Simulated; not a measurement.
# NaTaSe2: further runs on a relaxed guess, part 2 of 4

Aim: for this structure of NaTaSe2, see whether it has a gap, which orbitals make up the states near it and how charge is shared, tighten the relaxation and compute its phonons.

DFT PBE, scalar-relativistic, plane waves, PAW.

## Step 4: Tight relaxation for the response runs, on the response runs' mesh and smearing

The input, input.yaml:

```yaml
crystal:
  lattice:
    - [3.5512750197, 0.0, 0.0]
    - [-1.7756375099, 3.0754943829, 0.0]
    - [0.0, 0.0, 15.0713912]
  atoms:
    - { symbol: Na, position: [0.0, 0.0, 0.0] }
    - { symbol: Na, position: [0.0, 0.0, 0.5] }
    - { symbol: Ta, position: [0.0, 0.0, 0.25] }
    - { symbol: Ta, position: [0.0, 0.0, 0.75] }
    - { symbol: Se, position: [0.3333333333, 0.6666666667, 0.140605] }
    - { symbol: Se, position: [0.6666666667, 0.3333333333, 0.640605] }
    - { symbol: Se, position: [0.3333333333, 0.6666666667, 0.359395] }
    - { symbol: Se, position: [0.6666666667, 0.3333333333, 0.859395] }
basis:
  ecutwfc: 420
kpoints:
  mp_grid: { grid: [12, 12, 4] }
hamiltonian:
  xc: pbe
scf:
  occupations: { method: fixed }
output:
  forces: true
  stress: true
  eigenvalues: true
relax:
  adjacent_minimum: "off"
  f_tol: 0.001
  max_steps: 60
  cell: { stress_tol: 0.01 }
```

Command:

```bash
$ dft run input.yaml --threads 4 --pin off --max-ram 8192MiB --backend cpu --events-out ev --progress --plain --runs-dir out
```

The program printed:

```text
Warning: RAYON_NUM_THREADS=4 ignored (pool sized by the plan → 4); use --threads N
Engine: dft, x86_64-unknown-linux-gnu
Pseudopotentials: kind: paw
Pseudopotential: Na, paw, valence charge 9, recommended cutoff 420 eV (normal), Na.paw
Pseudopotential: Ta, paw, valence charge 13, recommended cutoff 420 eV (normal), Ta.paw
Pseudopotential: Se, paw, valence charge 16, recommended cutoff 420 eV (normal), Se.paw
Functional definition: PBE
  parameter kappa = 0.804
  parameter beta = 0.06672455060314922
  exchange = pbe_x(kappa = kappa, mu = beta*pi^2/3)
  correlation = pbe_c(beta = beta)
Crystal: 8 atoms, lattice volume = 164.609 Å³
Basis set: ecut = 420 eV, 3165 PW (Γ), exchange–correlation on 48×48×216 points (8 copies of the dense FFT grid, shifted against one another)
Bands: 65, of which v1, the nominal top of the filled ones, is band 54 counted from 1 (53 counted from 0)
Symmetry: 24 space group operations
Space group: P63/mmc (ITA 194), of the structure as read, at distance tolerance 5.5e-5 Å
k-points: 57 of 576
Non-local potential: Na, projectors of the file, l = 0: 3, l = 1: 2, l = 2: 1
Non-local potential: Ta, projectors of the file, l = 0: 3, l = 1: 2, l = 2: 2, l = 3: 1
Non-local potential: Se, projectors of the file, l = 0: 2, l = 1: 2, l = 2: 3, l = 3: 1
PAW form: soft (Blöchl's): semilocal exchange-correlation on the pseudo side does not see the compensation charge
PAW one-centre angular grid: Na, 110 points (default); XC on 64 Gauss nodes
PAW one-centre angular grid: Ta, 590 points (default); XC on 64 Gauss nodes
PAW one-centre angular grid: Se, 590 points (default); XC on 64 Gauss nodes
Initial density: superposition of atomic densities (neutral atoms: chi_scale 0, normalization atom), corrected by the library's trained network
Initial wavefunctions: pseudopotential atomic-orbital guess
Functional: x = pbe(κ = 0.804, μ = 0.2195149727645171), c = pbe(β = 0.06672455060314922)
SCF iter   1: F=—  HF=-44721.129164 eV  |F-HF|=—  |Δ(HF+E_count)|=         —  Δρ=3.23e-3  dr2=7.36e-3  ethr=1.77e-3  ⟨swp⟩=5.0  Hψ=12544  notcnv=0  defer=461
preconditioner: auto → Resta (q_TF=auto, 2.543 Å⁻¹)  ε∞=5.0  [insulator: Δε(μ)=0.467 eV  Ē_g=8.677 eV  n_scr=54 (ndim 8)  ℏωp=17.4 eV  f_vac=0.063  ε∞_Penn≈5.0]
SCF iter   2: F=—  HF=-44721.134345 eV  |F-HF|=—  |Δ(HF+E_count)|=   5.18e-3  Δρ=1.76e-3  dr2=1.84e-3  ethr=6.81e-6  ⟨swp⟩=2.0  Hψ=6870  notcnv=0  defer=509
SCF iter   3: F=—  HF=-44721.137167 eV  |F-HF|=—  |Δ(HF+E_count)|=   2.82e-3  Δρ=4.96e-4  dr2=3.58e-4  ethr=1.70e-6  ⟨swp⟩=2.0  Hψ=4499  notcnv=0  defer=508
SCF iter   4: F=—  HF=-44721.137309 eV  |F-HF|=—  |Δ(HF+E_count)|=   1.42e-4  Δρ=7.36e-5  dr2=7.93e-6  ethr=3.32e-7  ⟨swp⟩=2.0  Hψ=4577  notcnv=0  defer=420
SCF iter   5: F=—  HF=-44721.137332 eV  |F-HF|=—  |Δ(HF+E_count)|=   2.26e-5  Δρ=2.35e-5  dr2=8.77e-7  ethr=7.34e-9  ⟨swp⟩=2.0  Hψ=6336  notcnv=0  defer=215
SCF iter   6: F=—  HF=-44721.137332 eV  |F-HF|=—  |Δ(HF+E_count)|=   2.11e-7  Δρ=8.93e-6  dr2=1.20e-7  ethr=9.26e-11  ⟨swp⟩=9.8  Hψ=17755  notcnv=0
SCF iter   7: F=-44721.137332 eV  HF=-44721.137332 eV  |F-HF|=4.07e-9  |Δ(HF+E_count)|=   1.07e-7  Δρ=2.53e-6  dr2=9.11e-9  ethr=9.26e-11  ⟨swp⟩=4.2  Hψ=12136  notcnv=0
SCF 1 converged in 7 iterations: F = -44721.137332 eV  dr2 = 9.11e-9
relax step   1: F+E_penalty+E_count = -44721.13733230 eV  Δ(F+E_penalty+E_count) = +0.000e0 eV  max|allowed force component| = 9.488e-4 eV/Å  Δτ_max = 0.0000 Å  P = +0.009 GPa  Ω = 164.609 Å³  (7 SCF iters, dr2 threshold 1.00e-7 eV, accepted)
Crystal: 8 atoms, lattice volume = 164.632 Å³
Initial density: handed on by an earlier stage of this run
Initial wavefunctions: those handed on with the density
iter 1 solved again at ethr=4.83e-10 eV; its pass at ethr=3.10e-3 eV (dr2=5.22e-7 eV) is discarded
SCF iter   1: F=—  HF=-44721.137316 eV  |F-HF|=—  |Δ(HF+E_count)|=         —  Δρ=1.52e-5  dr2=5.50e-7  ethr=4.83e-10  ⟨swp⟩=2.0  Hψ=13323  notcnv=0
preconditioner: auto → Resta (q_TF=auto, 2.543 Å⁻¹)  ε∞=5.0  [insulator: Δε(μ)=0.475 eV  Ē_g=8.688 eV  n_scr=54 (ndim 8)  ℏωp=17.4 eV  f_vac=0.062  ε∞_Penn≈5.0]
SCF iter   2: F=—  HF=-44721.137329 eV  |F-HF|=—  |Δ(HF+E_count)|=   1.34e-5  Δρ=6.32e-6  dr2=9.85e-8  ethr=4.83e-10  ⟨swp⟩=2.0  Hψ=6454  notcnv=0
SCF iter   3: F=—  HF=-44721.137329 eV  |F-HF|=—  |Δ(HF+E_count)|=   2.06e-8  Δρ=2.64e-6  dr2=1.65e-8  ethr=9.12e-11  ⟨swp⟩=2.0  Hψ=4284  notcnv=0
SCF iter   4: F=—  HF=-44721.137329 eV  |F-HF|=—  |Δ(HF+E_count)|=   2.04e-9  Δρ=8.00e-7  dr2=1.63e-9  ethr=1.53e-11  ⟨swp⟩=2.0  Hψ=4288  notcnv=0
SCF iter   5: F=-44721.137329 eV  HF=-44721.137329 eV  |F-HF|=2.18e-11  |Δ(HF+E_count)|=  2.33e-10  Δρ=2.49e-7  dr2=1.35e-10  ethr=1.00e-12  ⟨swp⟩=6.3  Hψ=16114  notcnv=0
SCF 2 converged in 5 iterations: F = -44721.137329 eV  dr2 = 1.35e-10
relax step   2: F+E_penalty+E_count = -44721.13732921 eV  Δ(F+E_penalty+E_count) = +3.090e-6 eV  max|allowed force component| = 2.220e-3 eV/Å  Δτ_max = 0.0001 Å  P = -0.008 GPa  Ω = 164.632 Å³  energy of the carried Pulay correction = -2.948e-6 eV  (5 SCF iters, dr2 threshold 5.04e-10 eV, rejected (line search))
Crystal: 8 atoms, lattice volume = 164.624 Å³
iter 1 solved again at ethr=2.15e-10 eV; its pass at ethr=3.10e-3 eV (dr2=2.33e-7 eV) is discarded
SCF iter   1: F=—  HF=-44721.137317 eV  |F-HF|=—  |Δ(HF+E_count)|=         —  Δρ=1.13e-5  dr2=2.53e-7  ethr=2.15e-10  ⟨swp⟩=2.0  Hψ=13323  notcnv=0
SCF iter   2: F=—  HF=-44721.137331 eV  |F-HF|=—  |Δ(HF+E_count)|=   1.35e-5  Δρ=5.42e-6  dr2=6.60e-8  ethr=2.15e-10  ⟨swp⟩=2.0  Hψ=6454  notcnv=0
SCF iter   3: F=—  HF=-44721.137331 eV  |F-HF|=—  |Δ(HF+E_count)|=   1.62e-8  Δρ=1.38e-6  dr2=6.45e-9  ethr=6.11e-11  ⟨swp⟩=2.2  Hψ=4772  notcnv=0
SCF iter   4: F=—  HF=-44721.137331 eV  |F-HF|=—  |Δ(HF+E_count)|=  8.15e-10  Δρ=5.69e-7  dr2=7.50e-10  ethr=5.98e-12  ⟨swp⟩=2.0  Hψ=4239  notcnv=0
SCF iter   5: F=—  HF=-44721.137331 eV  |F-HF|=—  |Δ(HF+E_count)|=  7.28e-11  Δρ=1.57e-7  dr2=6.78e-11  ethr=1.00e-12  ⟨swp⟩=2.0  Hψ=4481  notcnv=0
SCF iter   6: F=—  HF=-44721.137331 eV  |F-HF|=—  |Δ(HF+E_count)|=  7.28e-12  Δρ=6.80e-8  dr2=1.10e-11  ethr=1.00e-12  ⟨swp⟩=1.0  Hψ=3490  notcnv=0
SCF iter   7: F=-44721.137331 eV  HF=-44721.137331 eV  |F-HF|=0.00e0  |Δ(HF+E_count)|=  7.28e-12  Δρ=2.18e-8  dr2=1.04e-12  ethr=1.00e-12  ⟨swp⟩=7.2  Hψ=17387  notcnv=0
SCF 3 converged in 7 iterations: F = -44721.137331 eV  dr2 = 1.04e-12
relax step   3: F+E_penalty+E_count = -44721.13733091 eV  Δ(F+E_penalty+E_count) = +1.392e-6 eV  max|allowed force component| = 9.237e-5 eV/Å  Δτ_max = 0.0000 Å  P = +0.001 GPa  Ω = 164.624 Å³  energy of the carried Pulay correction = -1.961e-6 eV  (7 SCF iters, accepted)
Initial wavefunctions: pseudopotential atomic-orbital guess (no wavefunctions were taken with the density)
iter 1 solved again at ethr=2.08e-9 eV; its pass at ethr=3.10e-3 eV (dr2=2.24e-6 eV) is discarded
SCF iter   1: F=—  HF=-44721.137319 eV  |F-HF|=—  |Δ(HF+E_count)|=         —  Δρ=7.88e-7  dr2=6.68e-10  ethr=2.08e-9  ⟨swp⟩=3.6  Hψ=23217  notcnv=0  defer=508
preconditioner: auto → Resta (q_TF=auto, 2.543 Å⁻¹)  ε∞=5.0  [insulator: Δε(μ)=0.475 eV  Ē_g=8.692 eV  n_scr=54 (ndim 8)  ℏωp=17.4 eV  f_vac=0.062  ε∞_Penn≈5.0]
SCF iter   2: F=—  HF=-44721.137332 eV  |F-HF|=—  |Δ(HF+E_count)|=   1.35e-5  Δρ=3.92e-7  dr2=2.30e-10  ethr=1.00e-12  ⟨swp⟩=3.0  Hψ=7799  notcnv=0  defer=508
SCF iter   3: F=—  HF=-44721.137332 eV  |F-HF|=—  |Δ(HF+E_count)|=  1.38e-10  Δρ=2.56e-7  dr2=7.50e-11  ethr=1.00e-12  ⟨swp⟩=1.0  Hψ=3490  notcnv=0  defer=508
SCF iter   4: F=—  HF=-44721.137332 eV  |F-HF|=—  |Δ(HF+E_count)|=  9.46e-11  Δρ=1.55e-7  dr2=2.58e-11  ethr=1.00e-12  ⟨swp⟩=1.0  Hψ=3490  notcnv=0  defer=508
SCF iter   5: F=—  HF=-44721.137332 eV  |F-HF|=—  |Δ(HF+E_count)|=  5.09e-11  Δρ=8.80e-8  dr2=8.21e-12  ethr=1.00e-12  ⟨swp⟩=1.0  Hψ=3490  notcnv=0  defer=508
SCF iter   6: F=-44721.137332 eV  HF=-44721.137332 eV  |F-HF|=0.00e0  |Δ(HF+E_count)|=  2.18e-11  Δρ=3.37e-8  dr2=1.47e-12  ethr=1.00e-12  ⟨swp⟩=10.7  Hψ=17929  notcnv=0
SCF 4 converged in 6 iterations: F = -44721.137332 eV  dr2 = 1.47e-12
relax step   4: F+E_penalty+E_count = -44721.13733232 eV  Δ(F+E_penalty+E_count) = -1.411e-6 eV  max|allowed force component| = 9.188e-5 eV/Å  Δτ_max = 0.0000 Å  P = +0.001 GPa  Ω = 164.624 Å³  stress off target by 2.86e-3 GPa  SCF on the basis re-selected at this cell (its energy is not comparable with the rows above)  (6 SCF iters)
basis re-selected at this cell: Δ(F+E_penalty+E_count) = -1.411e-6 eV, ΔP = +0.000 GPa vs the last step (what re-selecting the basis moved, of the pressure what is left beyond the Pulay correction that the steps carried, after the strain that the cell walked since its last selection, with what the two solves' SCF thresholds leave and, on support functions, any second-order correction that the steps lacked; it is no measure of the basis error at this ecutwfc). This SCF's stress stands 2.86e-3 GPa from its target on what of the cell is left free (relax.cell.stress_tol is 1.00e-2 GPa) and its largest allowed force component is 9.19e-5 eV/Å (relax.f_tol is 1.00e-3 eV/Å): within both
SCF converged after 6 iterations
Free energy (F): -44721.137332 eV
Harris-Foulkes:  -44721.137332 eV  (|F-HF|=0.00e0)
Internal energy: -44721.137332 eV  (E = F + TS)
E sigma→0 (E₀):  -44721.137332 eV
Fermi energy:    11.346026 eV
--- Per-component energies (eV) ---
  E_band       = -2130.112735
  E_kinetic    = 1453.787955
  E_local      = -13709.399571  (includes V_loc(G=0)·N_el)
  E_nonlocal   = -2125.360144
  E_hartree    = 6293.120407
  E_xc         = -935.849408
  E_vxc        = -906.809479  (∫ρ·V_xc dr)
  E_paw        = -24964.143609  (= ΣΔE_a)
  E_vpaw       = 571.429760  (= ΣTr[D̂ρ^β])
  E_aug_tail   = -0.002112  (compensation charges beyond the density's cutoff)
  E_ewald      = -10733.290852
  E_smearing   = -0.000000  (= −TS)
  E_closure    = -0.000000  (closes the sum)
  Σ components = -44721.137332   (vs F -44721.137332, Δ=0.00e0)
--- Forces (eV/Å), atoms counted from 1 ---
  atom   1  Na    -0.00000000    -0.00000000     0.00000000
  atom   2  Na     0.00000000     0.00000000     0.00000000
  atom   3  Ta    -0.00000000     0.00000000    -0.00000000
  atom   4  Ta     0.00000000    -0.00000000     0.00000000
  atom   5  Se    -0.00000000     0.00000000    -0.00009188
  atom   6  Se    -0.00000000    -0.00000000    -0.00009188
  atom   7  Se     0.00000000     0.00000000     0.00009188
  atom   8  Se    -0.00000000    -0.00000000     0.00009188
  max |Σ_I F_I| component: 9.25e-18 eV/Å
--- Stress (GPa, compression-positive) ---
       -0.000117      -0.000000      -0.000000
       -0.000000      -0.000117      -0.000000
       -0.000000      -0.000000       0.002865
  P = ⅓ Tr σ = 0.0009 GPa (0.009 kbar)
--- Band table (eV; the first three rows and the last of 57) ---
  k-point 0: bands = ["-57.3176", "-57.3176", "-41.7762", "-41.7762", "-36.9152", "-36.9152", "-36.9152", "-36.9152", "-36.9143", "-36.9143", "-36.9143", "-36.9143", "-36.9083", "-36.9083", "-36.9083", "-36.9083", "-36.9080", "-36.9080", "-36.9080", "-36.9080", "-36.9073", "-36.9072", "-36.9049", "-36.9049", "-23.8379", "-23.8379", "-23.7505", "-23.7505", "-23.7505", "-23.7505", "-13.6935", "-13.6935", "-13.6935", "-13.6935", "-13.6799", "-13.6796", "-3.7443", "-3.6686", "-2.7329", "-2.6124", "4.3234", "4.8917", "7.1129", "8.3638", "8.3638", "8.3782", "8.3782", "8.6085", "9.2280", "9.2280", "9.2500", "9.2500", "10.3601", "11.3460", "13.1619", "13.3224", "13.3224", "13.3632", "13.3632", "13.3887", "13.3887", "13.4281", "13.4281", "14.4022", "14.9135"]
  k-point 1: bands = ["-57.3176", "-57.3176", "-41.7762", "-41.7762", "-36.9152", "-36.9152", "-36.9152", "-36.9152", "-36.9143", "-36.9143", "-36.9143", "-36.9143", "-36.9083", "-36.9083", "-36.9083", "-36.9083", "-36.9080", "-36.9080", "-36.9080", "-36.9080", "-36.9073", "-36.9073", "-36.9049", "-36.9049", "-23.8379", "-23.8379", "-23.7505", "-23.7505", "-23.7505", "-23.7505", "-13.6935", "-13.6935", "-13.6935", "-13.6935", "-13.6798", "-13.6796", "-3.7341", "-3.6807", "-2.7143", "-2.6292", "4.3898", "4.7843", "7.3117", "8.3273", "8.3659", "8.3659", "8.3760", "8.3760", "9.2312", "9.2312", "9.2468", "9.2468", "10.5966", "11.2590", "13.2575", "13.3261", "13.3261", "13.3521", "13.3521", "13.3997", "13.3997", "13.4246", "13.4246", "14.0245", "15.2414"]
  k-point 2: bands = ["-57.3176", "-57.3176", "-41.7762", "-41.7762", "-36.9152", "-36.9152", "-36.9152", "-36.9152", "-36.9143", "-36.9143", "-36.9143", "-36.9143", "-36.9083", "-36.9083", "-36.9083", "-36.9083", "-36.9080", "-36.9080", "-36.9080", "-36.9080", "-36.9073", "-36.9073", "-36.9049", "-36.9049", "-23.8379", "-23.8379", "-23.7505", "-23.7505", "-23.7505", "-23.7505", "-13.6935", "-13.6935", "-13.6935", "-13.6935", "-13.6797", "-13.6797", "-3.7084", "-3.7084", "-2.6709", "-2.6709", "4.5682", "4.5682", "7.7882", "7.7882", "8.3709", "8.3709", "8.3709", "8.3709", "9.2391", "9.2391", "9.2391", "9.2391", "10.9914", "10.9914", "13.3367", "13.3367", "13.3367", "13.3367", "13.4145", "13.4145", "13.4145", "13.4145", "13.5548", "13.5548", "15.6194"]
  k-point 56: bands = ["-57.3117", "-57.3117", "-41.7733", "-41.7733", "-36.9151", "-36.9151", "-36.9149", "-36.9149", "-36.9142", "-36.9142", "-36.9141", "-36.9141", "-36.9078", "-36.9078", "-36.9077", "-36.9077", "-36.9075", "-36.9075", "-36.9075", "-36.9075", "-36.9064", "-36.9064", "-36.9040", "-36.9040", "-23.8683", "-23.8683", "-23.8450", "-23.8450", "-23.8016", "-23.8016", "-13.7284", "-13.7284", "-13.7284", "-13.7284", "-13.6665", "-13.6665", "-2.1894", "-2.1894", "-1.9502", "-1.9502", "5.6114", "5.6114", "5.7962", "5.7962", "6.4720", "6.4720", "6.5093", "6.5093", "7.2101", "7.2101", "8.0726", "8.0726", "11.2000", "11.2000", "12.5096", "12.5096", "13.1332", "13.1332", "14.4051", "14.4051", "14.6534", "14.6534", "15.2808", "15.2808", "15.8155"]
--- Relaxed structure (3 steps of the walk, 2 accepted, 1 SCFs on fresh bases) ---
  F+E_penalty+E_count = -44721.13733232 eV   max|allowed force component| = 9.188e-5 eV/Å   (the final SCF, on the basis selected at the relaxed cell)
  cell:  # Å, volume = 164.6240 Å³
    - [3.551342921107091, 2.886806386770031e-11, -4.159929861376469e-35]
    - [-1.775671460578546, 3.0755531872143425, 9.28517480666166e-35]
    - [-1.7654484645216849e-34, 3.5308969290433698e-34, 15.072224247498877]
  atoms:
    - { symbol: Na, position: [1.7285080508988686e-35, -2.9088967687645857e-35, -5.620137756455425e-23] }
    - { symbol: Na, position: [1.979093512123513e-35, -2.4359717159641205e-35, 0.5] }
    - { symbol: Ta, position: [-5.457295525116524e-35, -2.7621269247238493e-35, 0.25] }
    - { symbol: Ta, position: [-1.5744394108780752e-34, 5.587446421408647e-35, 0.7500000000000001] }
    - { symbol: Se, position: [0.3333333333333332, 0.6666666666666665, 0.14060643200413406] }
    - { symbol: Se, position: [0.6666666666666666, 0.33333333333333326, 0.6406064320041341] }
    - { symbol: Se, position: [0.3333333333333332, 0.6666666666666665, 0.359393567995866] }
    - { symbol: Se, position: [0.6666666666666666, 0.33333333333333326, 0.859393567995866] }
```

Wall time 31 s (4 threads of Intel Xeon Platinum 8259CL at 2.50GHz (Skylake/Cascade Lake), shared host); peak memory 0.91 GiB.

Step by step:

```csv
step,energy from step 1 (eV/cell),largest force component (eV/Å),pressure (GPa),volume (Å³)
1,0.0000,0.0009,0.01,164.61
2,0.0000,0.0022,-0.01,164.63
3,0.0000,0.0001,0.00,164.62
4,0.0000,0.0001,0.00,164.62
```

Step 1 is the start. Step 4 repeats the geometry before it on a plane-wave basis chosen anew for that cell, so its energy need not be comparable with the rows above. Step 2 was tried and not accepted.

|  | before | after | change |
| --- | --- | --- | --- |
| a (Å) | 3.551 | 3.551 | 0.0 % |
| b (Å) | 3.551 | 3.551 | 0.0 % |
| c (Å) | 15.071 | 15.072 | 0.0 % |
| volume (Å³/atom) | 20.58 | 20.58 | 0.0 % |
| shortest distance (Å) | 2.631 | 2.631 | 0.0 % |
| space group (0.01 Å) | P6_3/mmc | P6_3/mmc | same |

The run keeps the 24 symmetry operations of the start, so it could not have lowered the symmetry.

(Continued in part 3 of 4.)
